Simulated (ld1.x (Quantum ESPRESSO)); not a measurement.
**Cr: generating and testing a PAW potential**

Task: generate the file, and judge it by its errors in other configurations, its logarithmic derivatives, its ghosts and its cutoff.

Method: ld1.x (Quantum ESPRESSO) 7.5, PBE, scalar-relativistic.

## Step 1: The atom and the settings

The settings as typed:

* element: chromium (Cr, Z = 24)
* type: PAW
* frozen core: [Ne]
* valence charge: 14
* reference configuration: 3s2 3p6 3d5 4s1 4p0
* partial waves: 3s (bound): rcut 1.25, rcutus 1.70 bohr; 4s (bound): rcut 1.25, rcutus 1.70 bohr; 3p (bound): rcut 1.35, rcutus 1.50 bohr; 4p (bound, empty): rcut 1.35, rcutus 1.50 bohr; 3d (bound): rcut 1.70, rcutus 1.95 bohr; 3d channel at 1.8 Ry: rcut 1.70, rcutus 1.95 bohr
* local potential: all-electron potential smoothed inside 1.35 bohr (lloc = -1)
* core correction: a·sin(br)/r model core inside 1.40 bohr
* augmentation charge: BESSEL, radius 1.20 bohr

The nodes and maxima of the atom's own shells, from an earlier all-electron run, set the scale for the radii.

All-electron outer shells of the reference configuration (PBE, scalar-relativistic, ld1.x):

```json
{"shell": "2s", "level (eV)": "-667.15", "outermost node (bohr)": "0.09", "outermost maximum (bohr)": "0.24"}
{"shell": "2p", "level (eV)": "-560.70", "outermost node (bohr)": "–", "outermost maximum (bohr)": "0.20"}
{"shell": "3s", "level (eV)": "-73.99", "outermost node (bohr)": "0.36", "outermost maximum (bohr)": "0.78"}
{"shell": "3p", "level (eV)": "-45.44", "outermost node (bohr)": "0.33", "outermost maximum (bohr)": "0.80"}
{"shell": "4s", "level (eV)": "-4.01", "outermost node (bohr)": "1.12", "outermost maximum (bohr)": "2.74"}
{"shell": "3d", "level (eV)": "-2.91", "outermost node (bohr)": "–", "outermost maximum (bohr)": "0.84"}
{"shell": "4p", "level (eV)": "-0.99", "outermost node (bohr)": "1.25", "outermost maximum (bohr)": "3.94"}
```

## Step 2: The generation run

The input, Cr.in:

```
 &input
   title='Cr', zed=24., rel=1, dft='PBE', iswitch=3,
   config='[Ar] 3d5 4s1 4p0',
   nld=3, rlderiv=2.15, eminld=-7.0, emaxld=5.0, deld=0.02
 /
 &inputp
   pseudotype=3, lpaw=.true., tm=.true., lloc=-1, rcloc=1.35,
   nlcc=.true., rcore=1.40,
   which_augfun='BESSEL', rmatch_augfun=1.20,
   file_pseudopw='Cr.UPF', file_wfcaegen='ae.wfc', file_wfcncgen='nc.wfc', file_beta='beta', file_chi='chi', file_wfcusgen='us.wfc'
 /
6
3S  1  0   2.00   0.00  1.25  1.70  0.0
4S  2  0   1.00   0.00  1.25  1.70  0.0
3P  2  1   6.00   0.00  1.35  1.50  0.0
4P  3  1   0.00   0.00  1.35  1.50  0.0
3D  3  2   5.00   0.00  1.70  1.95  0.0
3D  3  2   0.00   1.80  1.70  1.95  0.0
 &test
   configts(1)='3s2 3p6 3d5 4s1 4p0'
 /
```

Run with:

```sh
$ ld1.x < Cr.in > Cr.out
```

The output, Cr.out (without the banner and most projector matrices):

```text
     Program LD1 v.7.5
     --------------------------- All-electron run ----------------------------

     Cr
     scalar relativistic calculation

     atomic number is 24.00
     dft =PBE   lsd =0 sic =0 latt =0  beta=0.20 tr2=1.0E-14
     Exchange-correlation= PBE
                           (   1   4   3   4   0   0   0)
     mesh =1183 r(mesh) =  99.18097 a.u. xmin = -7.00 dx = 0.01250
     1 Ry =  13.60569312 eV, c = 137.03599908

     n l     nl                  e(Ry)          e(Ha)          e(eV)
     1 0     1S 1( 2.00)      -432.2430      -216.1215     -5880.9659
     2 0     2S 1( 2.00)       -49.0343       -24.5172      -667.1462
     2 1     2P 1( 6.00)       -41.2106       -20.6053      -560.6988
     3 0     3S 1( 2.00)        -5.4382        -2.7191       -73.9910
     3 1     3P 1( 6.00)        -3.3400        -1.6700       -45.4429
     3 2     3D 1( 5.00)        -0.2141        -0.1070        -2.9129
     4 0     4S 1( 1.00)        -0.2945        -0.1473        -4.0069
     4 1     4P 1( 0.00)        -0.0727        -0.0363        -0.9885

     final scf error:  2.9E-15 reached in  30 iterations

     Etot =   -2101.058399 Ry,   -1050.529200 Ha,  -28586.355814 eV

     Ekin =    2122.324354 Ry,    1061.162177 Ha,   28875.693865 eV
     Encl =   -5013.937674 Ry,   -2506.968837 Ha,  -68218.097330 eV
     Eh   =     887.776586 Ry,     443.888293 Ha,   12078.815786 eV
     Exc  =     -97.221665 Ry,     -48.610832 Ha,   -1322.768135 eV

     normalization and overlap integrals

     s(1S/1S) =  1.000000  <r> =   0.0636  <r2> =    0.0054  r(max) =   0.0417
     s(2S/2S) =  1.000000  <r> =   0.2931  <r2> =    0.1015  r(max) =   0.2428
     s(2P/2P) =  1.000000  <r> =   0.2598  <r2> =    0.0831  r(max) =   0.1988
     s(3S/3S) =  1.000000  <r> =   0.9019  <r2> =    0.9400  r(max) =   0.7764
     s(3P/3P) =  1.000000  <r> =   0.9660  <r2> =    1.1034  r(max) =   0.7961
     s(3D/3D) =  1.000000  <r> =   1.5165  <r2> =    3.3298  r(max) =   0.8369
     s(4S/4S) =  1.000000  <r> =   3.4357  <r2> =   13.7956  r(max) =   2.7441
     s(4P/4P) =  1.000000  <r> =   5.2574  <r2> =   33.3166  r(max) =   3.9430

     ------------------------ End of All-electron run ------------------------

     --------------------- Generating PAW atomic setup --------------------

      Generating local potential from pseudized AE potential:
      Matching radius rcloc =   1.3500

      Local pseudo, rcloc= 1.346 Estimated cut-off energy=    13.75 Ry

      Computing core charge for nlcc:

       r > 1.41 : true rho core
       r < 1.41 : rho core = a sin(br)/r    a=   0.00  b=   2.10

      Integrated core pseudo-charge :   0.00
      Wfc-us  3S rcutus= 1.685  Estimated cut-off energy=    19.57 Ry
      Wfc-us  4S rcutus= 1.685  Estimated cut-off energy=    40.39 Ry
      Wfc-us  3P rcutus= 1.487  Estimated cut-off energy=    37.64 Ry
      Wfc-us  4P rcutus= 1.487  Estimated cut-off energy=    68.49 Ry
      Wfc-us  3D rcutus= 1.958  Estimated cut-off energy=    30.11 Ry
      Wfc-us  3D rcutus= 1.958  Estimated cut-off energy=    56.38 Ry

     Required augmentation: BESSEL   radius:    1.200000
     Suggested rho cutoff for augmentation:  68.66 Ry

     Estimated PAW energy = -247.529383 Ryd

     The PAW screened D coefficients
     2.09701     2.91587     0.00000     0.00000     0.00000     0.00000
     2.91587     1.48629     0.00000     0.00000     0.00000     0.00000
     0.00000     0.00000    -1.29871    -0.00042     0.00000     0.00000
     0.00000     0.00000    -0.00042    -0.03459     0.00000     0.00000
     0.00000     0.00000     0.00000     0.00000    -0.62594    -0.34396
     0.00000     0.00000     0.00000     0.00000    -0.34396    -3.63473

     The PAW descreened D coefficients (US)
     3.35976    -0.12034     0.00000     0.00000     0.00000     0.00000
    -0.12034    -0.76517     0.00000     0.00000     0.00000     0.00000
     0.00000     0.00000     1.79429    -0.20106     0.00000     0.00000
     0.00000     0.00000    -0.20106    -0.20508     0.00000     0.00000
     0.00000     0.00000     0.00000     0.00000     5.88005    -0.78408
     0.00000     0.00000     0.00000     0.00000    -0.78408   -10.82788

     ------------------- End of pseudopotential generation -------------------

     [... the all-electron block is printed once more ...]


     Computing logarithmic derivative in   2.15053
     Computing logarithmic derivative in   2.15053
     Computing the partial wave expansion
     R is outside the sphere for l=    0 j= 0.00
     R is outside the sphere for l=    0 j= 0.00
     R is outside the sphere for l=    1 j= 0.00
     R is outside the sphere for l=    1 j= 0.00
     R is outside the sphere for l=    2 j= 0.00
     R is outside the sphere for l=    2 j= 0.00

     ---------------------- Testing the pseudopotential ----------------------

     Cr
     scalar relativistic calculation

     atomic number is 24.00   valence charge is 14.00
     dft = SLA  PW   PBX  PBC   lsd =0 sic =0 latt =0  beta=0.20 tr2=1.0E-14
     mesh =1183 r(mesh) =  99.18097 xmin = -7.00 dx = 0.01250

     n l     nl             e AE (Ry)        e PS (Ry)    De AE-PS (Ry)
     1 0     3S   1( 2.00)       -5.43824       -5.43825        0.00001
     2 1     3P   1( 6.00)       -3.33999       -3.34000        0.00001
     3 2     3D   1( 5.00)       -0.21409       -0.21410        0.00001
     2 0     4S   1( 1.00)       -0.29450       -0.29451        0.00001
     3 1     4P   1( 0.00)       -0.07265       -0.07266        0.00001

     eps = 3.7E-15  iter =  8

     Etot =   -2101.058399 Ry,   -1050.529200 Ha,  -28586.355814 eV
     Etotps =  -247.529384 Ry,    -123.764692 Ha,   -3367.808837 eV

     Ekin =     199.435869 Ry,      99.717934 Ha,    2713.463230 eV
     Encl =    -496.975441 Ry,    -248.487720 Ha,   -6761.695337 eV
     Ehrt =     147.231866 Ry,      73.615933 Ha,    2003.191583 eV
     Ecxc =     -97.221678 Ry,     -48.610839 Ha,   -1322.768313 eV
     (Ecc =      -0.000016 Ry,      -0.000008 Ha,      -0.000214 eV)

     ---------------------- End of pseudopotential test ----------------------
```

Wall time 1.3 s (1 thread of Neoverse-V2, shared host). (Generation and the later configuration tests together.)

All-electron and pseudo partial waves u(r) = r·R(r), from the program's wave files:

```tsv
r (bohr)	4p AE	4p PS
0.098	0.0716	-0.0126
0.195	0.0795	-0.0471
0.292	0.0224	-0.0954
0.390	-0.0489	-0.1472
0.488	-0.1058	-0.1906
0.585	-0.1396	-0.2166
0.682	-0.1515	-0.2212
0.780	-0.1455	-0.2045
0.878	-0.1263	-0.1711
0.975	-0.0985	-0.1279
1.072	-0.0655	-0.0813
1.170	-0.0294	-0.0357
1.268	0.0078	0.0062
1.365	0.0444	0.0443
1.463	0.0804	0.0804
1.560	0.1147	0.1147
1.658	0.1475	0.1475
1.755	0.1780	0.1780
1.852	0.2066	0.2066
1.950	0.2335	0.2335
2.047	0.2581	0.2581
2.145	0.2811	0.2811
2.242	0.3020	0.3020
2.340	0.3213	0.3213
2.438	0.3390	0.3390
2.535	0.3548	0.3548
```

## Step 3: Testing the new file in other configurations

The input, Cr.test.in:

```
 &input
   title='Cr', zed=24., rel=1, dft='PBE', iswitch=2,
   config='[Ar] 3d5 4s1 4p0'
 /
 &test
   file_pseudo='Cr.UPF', nconf=8,
   configts(1)='3s2 3p6 3d5 4s1 4p0',
   configts(2)='3s2 3p6 3d5 4s0 4p0',
   configts(3)='3s2 3p6 3d4 4s0 4p0',
   configts(4)='3s2 3p6 3d3 4s0 4p0',
   configts(5)='3s2 3p5 3d5 4s1 4p0',
   configts(6)='3s2 3p6 3d5 4s0.5 4p0',
   configts(7)='3s1 3p6 3d5 4s1 4p0',
   configts(8)='3s2 3p6 3d2 4s0 4p0'
 /
```

Run with:

```sh
$ ld1.x < Cr.test.in > Cr.test.out
```

Cr.test.out, the pseudopotential blocks, each with the warnings that came before it:

```text
     ---------------------- Testing the pseudopotential ----------------------

     Cr
     scalar relativistic calculation

     atomic number is 24.00   valence charge is 14.00
     dft =SLA  PW   PBX  PBC   lsd =0 sic =0 latt =0  beta=0.20 tr2=1.0E-14
     mesh =1183 r(mesh) =  99.18097 xmin = -7.00 dx = 0.01250

     n l     nl             e AE (Ry)        e PS (Ry)    De AE-PS (Ry)
     1 0     3S   1( 2.00)       -5.43824       -5.43825        0.00001
     2 1     3P   1( 6.00)       -3.33999       -3.34000        0.00001
     3 2     3D   1( 5.00)       -0.21409       -0.21410        0.00001
     2 0     4S   1( 1.00)       -0.29450       -0.29451        0.00001
     3 1     4P   1( 0.00)       -0.07265       -0.07266        0.00001

     eps = 3.7E-15  iter =  8

     Etot =   -2101.058399 Ry,   -1050.529200 Ha,  -28586.355814 eV
     Etotps =  -247.529384 Ry,    -123.764692 Ha,   -3367.808837 eV

     Ekin =     199.435869 Ry,      99.717934 Ha,    2713.463230 eV
     Encl =    -496.975441 Ry,    -248.487720 Ha,   -6761.695337 eV
     Ehrt =     147.231866 Ry,      73.615933 Ha,    2003.191583 eV
     Ecxc =     -97.221678 Ry,     -48.610839 Ha,   -1322.768313 eV
     (Ecc =      -0.000016 Ry,      -0.000008 Ha,      -0.000214 eV)

     ---------------------- End of pseudopotential test ----------------------

     ---------------------- Testing the pseudopotential ----------------------

     Cr
     [...]
     n l     nl             e AE (Ry)        e PS (Ry)    De AE-PS (Ry)
     1 0     3S   1( 2.00)       -5.95220       -5.95190       -0.00030
     2 1     3P   1( 6.00)       -3.85684       -3.85662       -0.00022
     3 2     3D   1( 5.00)       -0.72577       -0.72562       -0.00015
     2 0     4S   1( 0.00)       -0.73147       -0.73157        0.00010
     3 1     4P   1( 0.00)       -0.44104       -0.44112        0.00008

     eps = 1.8E-15  iter = 13

     Etot =   -2100.551196 Ry,   -1050.275598 Ha,  -28579.454958 eV
     Etotps =  -247.022068 Ry,    -123.511034 Ha,   -3360.906454 eV
     dEtot_ae =       0.507204 Ry
     dEtot_ps =       0.507316 Ry,   Delta E=      -0.000112 Ry

     [...]
     ---------------------- End of pseudopotential test ----------------------

     ---------------------- Testing the pseudopotential ----------------------

     Cr
     [...]
     n l     nl             e AE (Ry)        e PS (Ry)    De AE-PS (Ry)
     1 0     3S   1( 2.00)       -6.99316       -6.98713       -0.00603  !
     2 1     3P   1( 6.00)       -4.88474       -4.88099       -0.00375
     3 2     3D   1( 4.00)       -1.67988       -1.67470       -0.00518  !
     2 0     4S   1( 0.00)       -1.37009       -1.36832       -0.00177
     3 1     4P   1( 0.00)       -0.98872       -0.99004        0.00132

     eps = 7.0E-15  iter = 16

     Etot =   -2099.371357 Ry,   -1049.685678 Ha,  -28563.402430 eV
     Etotps =  -245.844600 Ry,    -122.922300 Ha,   -3344.886186 eV
     dEtot_ae =       1.687043 Ry
     dEtot_ps =       1.684784 Ry,   Delta E=       0.002259 Ry

     [...]
     ---------------------- End of pseudopotential test ----------------------

     Warning: n=1, l=0 expected 0 nodes, found 1
     Warning: n=2, l=1 expected 0 nodes, found 1
     Warning: n=3, l=2 expected 0 nodes, found 1
     ---------------------- Testing the pseudopotential ----------------------

     Cr
     [...]
     n l     nl             e AE (Ry)        e PS (Ry)    De AE-PS (Ry)
     1 0     3S   1( 2.00)       -8.28423       -8.26768       -0.01655  !
     2 1     3P   1( 6.00)       -6.15492       -6.14553       -0.00939  !
     3 2     3D   1( 3.00)       -2.87533       -2.86291       -0.01241  !
     2 0     4S   1( 0.00)       -2.13084       -2.12313       -0.00770  !
     3 1     4P   1( 0.00)       -1.66504       -1.67809        0.01305  !

     eps = 7.6E-16  iter = 24

     Etot =   -2097.111372 Ry,   -1048.555686 Ha,  -28532.653769 eV
     Etotps =  -243.593356 Ry,    -121.796678 Ha,   -3314.256444 eV
     dEtot_ae =       3.947027 Ry
     dEtot_ps =       3.936028 Ry,   Delta E=       0.010999 Ry

     [...]
     ---------------------- End of pseudopotential test ----------------------
```

4 tests gave no usable energy difference (3s2 3p5 3d5 4s1 4p0; 3s2 3p6 3d5 4s0.5 4p0; 3s1 3p6 3d5 4s1 4p0; 3s2 3p6 3d2 4s0 4p0); the test run stopped with "negative rho".

Excitation and ionisation energies from 3s2 3p6 3d5 4s1 4p0, with the error of the potential. A star marks tests that logged a warning.

```csv
valence configuration,charge,ΔE all-electron (eV),error AE − PS (meV)
3s2 3p6 3d5 4s0 4p0,+1,6.901,-1.5
3s2 3p6 3d4 4s0 4p0,+2,22.953,+31
3s2 3p6 3d3 4s0 4p0 *,+3,53.702,+150
```

## Step 4: Does it scatter like the atom?

Taken from the files of the generation run. The phase is arctan(r·u′/u) with u = r·R, unwrapped, with energies in Ry. A pole is an energy at which the radial function vanishes at the test radius. The pseudo phase is shifted by a multiple of π to meet the all-electron one at the reference energy. Levels narrower than the energy grid can be missing from the poles. The last column is the largest difference on the grid between −1 and +1 Ry.

| channel | radius (bohr) | reference (Ry) | poles AE | poles PS | window around the reference with phases within 0.05 rad (Ry) | largest difference near zero (rad) |
| --- | --- | --- | --- | --- | --- | --- |
| s | 2.15 | -0.29 | -5.36, 4.50 | -5.36, 4.59 | the whole range | 0.002 |
| p | 2.15 | -0.07 | -3.20 | -3.20, 4.26 | below 1.6 | 0.005 |
| d | 2.15 | -0.21 | 0.27 | 0.27 | below 2.8 | 0.006 |

Phases (rad) along the scan:

```tsv
E (Ry)	d AE	d PS	s AE	s PS
-7.00	1.398	1.395	1.365	1.365
-6.48	1.391	1.388	1.346	1.346
-5.96	1.383	1.380	1.301	1.301
-5.44	1.375	1.371	-1.343	-1.343
-4.92	1.365	1.361	-1.745	-1.744
-4.40	1.353	1.349	-1.784	-1.784
-3.88	1.339	1.335	-1.811	-1.811
-3.36	1.322	1.317	-1.838	-1.838
-2.84	1.299	1.294	-1.870	-1.870
-2.32	1.268	1.263	-1.911	-1.911
-1.80	1.221	1.216	-1.966	-1.966
-1.28	1.134	1.128	-2.050	-2.050
-0.76	0.886	0.879	-2.188	-2.188
-0.24	-0.755	-0.755	-2.451	-2.451
0.28	-1.576	-1.578	-2.991	-2.991
0.80	-1.755	-1.756	-3.721	-3.719
1.32	-1.872	-1.873	-4.168	-4.166
1.84	-2.008	-2.008	-4.386	-4.384
2.36	-2.231	-2.237	-4.506	-4.503
2.88	-2.705	-2.775	-4.582	-4.579
3.40	-3.538	-3.733	-4.635	-4.632
3.92	-4.107	-4.273	-4.675	-4.672
4.44	-4.360	-4.498	-4.709	-4.704
4.96	-4.490	-4.621	-4.737	-4.732
```

## Step 5: Plane-wave convergence, by spherical Bessel functions

A separate test, outside the generator: the pseudo-atom's Hamiltonian at the reference potential is diagonalised in spherical Bessel functions j_l(qr) that vanish at 20 bohr, with q² up to the cutoff.

All-electron valence levels (Ry): 3s -5.4382, 4s -0.2945, 3p -3.3400, 4p -0.0727, 3d -0.2141. The lowest levels of each channel (Ry) by cutoff; the last column sums, over occupied levels, occupation times the distance from the level at 400 Ry. A positive value at high cutoff is not a bound level.

```tsv
cutoff (Ry)	s #1	s #2	p #1	p #2	d #1	f #1	Σ f·Δε (mRy)
8	-5.2840	-0.2260	-2.3348	-0.0365	-0.0187	0.1052	7385.1
12	-5.4058	-0.2470	-2.9244	-0.0496	-0.1466	0.1052	2943.7
18	-5.4359	-0.2675	-3.2311	-0.0590	-0.2037	0.1052	737.1
21	-5.4375	-0.2757	-3.2807	-0.0612	-0.2099	0.1052	396.8
30	-5.4379	-0.2910	-3.3340	-0.0662	-0.2138	0.1052	42.3
40	-5.4382	-0.2943	-3.3392	-0.0698	-0.2140	0.1052	5.7
50	-5.4382	-0.2944	-3.3394	-0.0721	-0.2141	0.1052	3.9
55	-5.4382	-0.2944	-3.3396	-0.0724	-0.2141	0.1052	2.7
70	-5.4383	-0.2945	-3.3399	-0.0726	-0.2141	0.1052	0.5
90	-5.4383	-0.2945	-3.3400	-0.0726	-0.2141	0.1052	0.3
400	-5.4383	-0.2945	-3.3400	-0.0726	-0.2141	0.1052	0.0
```

The sum stays within 10 mRy from 40 Ry and within 1 mRy from 70 Ry. The sum leaves out empty levels, which can need more. Ghost test: no level below the all-electron spectrum of its channel (s, p, d, f tested).

## Step 6: Results

```
                                                quantity                                                                              value
               cutoffs for 10 and 1 mRy, occupied levels                                                                    40 Ry and 70 Ry
                                            bound ghosts                                                                         none found
                            largest test error (AE − PS)  +150 meV, for 3s2 3p6 3d3 4s0 4p0 (this test logged a warning) (4 tests unsolved)
largest phase difference near zero energy, channels read                                                                          0.006 rad
         lowest eigenvalue of the overlap (Bessel basis)                                                                          0.004 (s)
```

**Reading.** The overlap operator is nearly singular (0.004). The worst unpolarised test, 3s2 3p6 3d3 4s0 4p0, is off by 150 meV on 53.7 eV; by total energies transferability rates as fair for so large an energy. That test lies far up in energy; among those under 40 eV, nearer to bonding, the largest error is 31 meV. The test run broke off, so later configurations gave nothing; the verdict rests on few tests. It counts as of middling hardness, with 40 Ry needed at the looser tolerance. It is free of bound ghosts as far as tested. Near zero energy the phases of the channels with partial waves agree within 0.006 rad. All of this concerns the isolated atom, not yet a solid.
